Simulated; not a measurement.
# SnF3: the cost of one run

Method: DFT PBE, scalar-relativistic, plane waves, PAW, unless a step names another level.

9 further runs of the same task are left out: 1 that didn't finish, 8 set aside as unsound or not needed.

### 1 What the formula suggests

Pauling electronegativities: Sn 1.96, F 3.98 (spread 2.02). Tabulated atomic sizes suggest about 15 Å³/atom. 42 candidates were drawn, by swapping species into database cells of other compounds, at random by space group and Wyckoff sites, or by hand, as the table says:

| name | made from | space group no. | Wyckoff sites | atoms (primitive cell) | V (Å³/atom) |
| --- | --- | --- | --- | --- | --- |
| c01 | random | 191 | Sn 2e; F 6k | 8 | 16.3 |
| c02 | database cell of Ni3Sb | 59 | Sn 2a; F 2b, 4e | 8 | 13.1 |
| c03 | random | 166 | Sn 3a; F 9e | 4 | 17.3 |
| c04 | database cell of CoPt3 | 166 | Sn 3a; F 6c, 3b | 4 | 15.8 |
| c05 | random | 65 | Sn 4i; F 4k, 8m | 8 | 19.0 |
| c06 | built by hand: LiSbF6, Sn(II)Sn(IV)F6 | 148 | Sn 3b, 3a; F 18f | 8 | 15.0 |
| c07 | random | 25 | Sn 1c; F 2h, 1a | 4 | 17.2 |
| c08 | random | 139 | Sn 2a; F 4e, 2b | 4 | 16.2 |
| c09 | database cell of V3Co | 223 | Sn 2a; F 6c | 8 | 14.9 |
| c10 | database cell of SbF3 | 40 | Sn 4b; F 4b, 8c | 8 | 15.2 |
| c11 | random | 18 | Sn 2a; F 4c, 2a | 8 | 15.1 |
| c12 | random | 99 | Sn 1b; F 2c, 1a | 4 | 15.9 |
| c13 | built by hand: ordered ReO3 (cubic Sn2F6) | 221 | Sn 1a; F 3d | 4 | 16.0 |
| c14 | random | 22 | Sn 4d; F 8h, 4a | 4 | 15.8 |
| c15 | database cell of ReO3 | 221 | Sn 1a; F 3d | 4 | 18.5 |
| c16 | random | 5 | Sn 2b; F 2a, 2a, 2b | 4 | 15.3 |
| c17 | random | 191 | Sn 1b; F 3f | 4 | 18.7 |
| c18 | random | 156 | Sn 1a; F 3d | 4 | 18.6 |
| c19 | random | 71 | Sn 4i; F 8m, 2b, 2c | 8 | 15.5 |
| c20 | database cell of TbNd3 | 194 | Sn 2d; F 6h | 8 | 19.8 |
| c21 | built by hand: BaSiF6 | 166 | Sn 3b, 3a; F 18h | 8 | 15.0 |
| c22 | random | 186 | Sn 2a; F 6c | 8 | 15.1 |
| c23 | database cell of La3Mg | 25 | Sn 1b; F 1a, 1c, 1d | 4 | 19.1 |
| c24 | random | 123 | Sn 1a; F 1b, 2h | 4 | 15.9 |
| c25 | random | 191 | Sn 1b; F 2e, 1a | 4 | 15.4 |
| c26 | database cell of Ir3Ru | 139 | Sn 2a; F 4d, 2b | 4 | 15.8 |
| c27 | database cell of Ag3Sb | 25 | Sn 1a; F 1d, 1b, 1c | 4 | 13.9 |
| c28 | random | 187 | Sn 2g; F 1a, 3j, 1f, 1b | 8 | 15.8 |
| c29 | random | 123 | Sn 1d; F 2h, 1b | 4 | 16.5 |
| c30 | database cell of GaF3 | 167 | Sn 6b; F 18e | 8 | 13.5 |
| c31 | database cell of Nd3In | 221 | Sn 1a; F 3c | 4 | 17.6 |
| c32 | random | 229 | Sn 2a; F 6b | 4 | 15.6 |
| c33 | random | 189 | Sn 1b; F 3f | 4 | 15.2 |
| c34 | random | 71 | Sn 2c; F 4i, 2b | 4 | 17.7 |
| c35 | random | 225 | Sn 4b; F 4a, 8c | 4 | 18.5 |
| c36 | random | 123 | Sn 1c; F 2e, 1b | 4 | 16.5 |
| c37 | random | 65 | Sn 2c, 2d; F 8n, 4j | 8 | 17.1 |
| c38 | random | 11 | Sn 2e; F 4f, 2b | 8 | 18.6 |
| c39 | random | 183 | Sn 1a; F 3c | 4 | 18.1 |
| c40 | database cell of BiI3 | 162 | Sn 2c; F 6k | 8 | 17.3 |
| c41 | database cell of MnF3 | 55 | Sn 2d; F 2c, 4h | 8 | 18.0 |
| c42 | random | 225 | Sn 4a; F 4b, 8c | 4 | 17.9 |

### 2 Screening run of c06

File input.yaml:

```yaml
crystal:
  lattice:
    - [2.7, 1.55884573, 4.75]
    - [-2.7, 1.55884573, 4.75]
    - [0.0, -3.11769145, 4.75]
  atoms:
    - { symbol: Sn, position: [0.5, 0.5, 0.5] }
    - { symbol: Sn, position: [0.0, 0.0, 0.0] }
    - { symbol: F, position: [0.64, 0.26, 0.83] }
    - { symbol: F, position: [0.36, 0.74, 0.17] }
    - { symbol: F, position: [0.83, 0.64, 0.26] }
    - { symbol: F, position: [0.17, 0.36, 0.74] }
    - { symbol: F, position: [0.26, 0.83, 0.64] }
    - { symbol: F, position: [0.74, 0.17, 0.36] }
basis:
  ecutwfc: 420
kpoints:
  mp_grid: { grid: [4, 4, 4] }
hamiltonian:
  xc: pbe
scf:
  occupations: { method: gaussian, width: 0.2 }
  lower_state_search: "off"
output:
  forces: true
  stress: true
  eigenvalues: true
relax:
  adjacent_minimum: "off"
  f_tol: 0.08
  max_steps: 16
  cell: { stress_tol: 0.8 }
```

On the command line:

```bash
$ dft run input.yaml --threads 1 --pin off --max-ram 2560MiB --backend cpu --events-out ev --progress --plain --runs-dir out
```

What time and memory should one allow on 1 thread of Intel Xeon at 2.70GHz, shared host?

About 60 s, with a peak of 0.47 GiB.
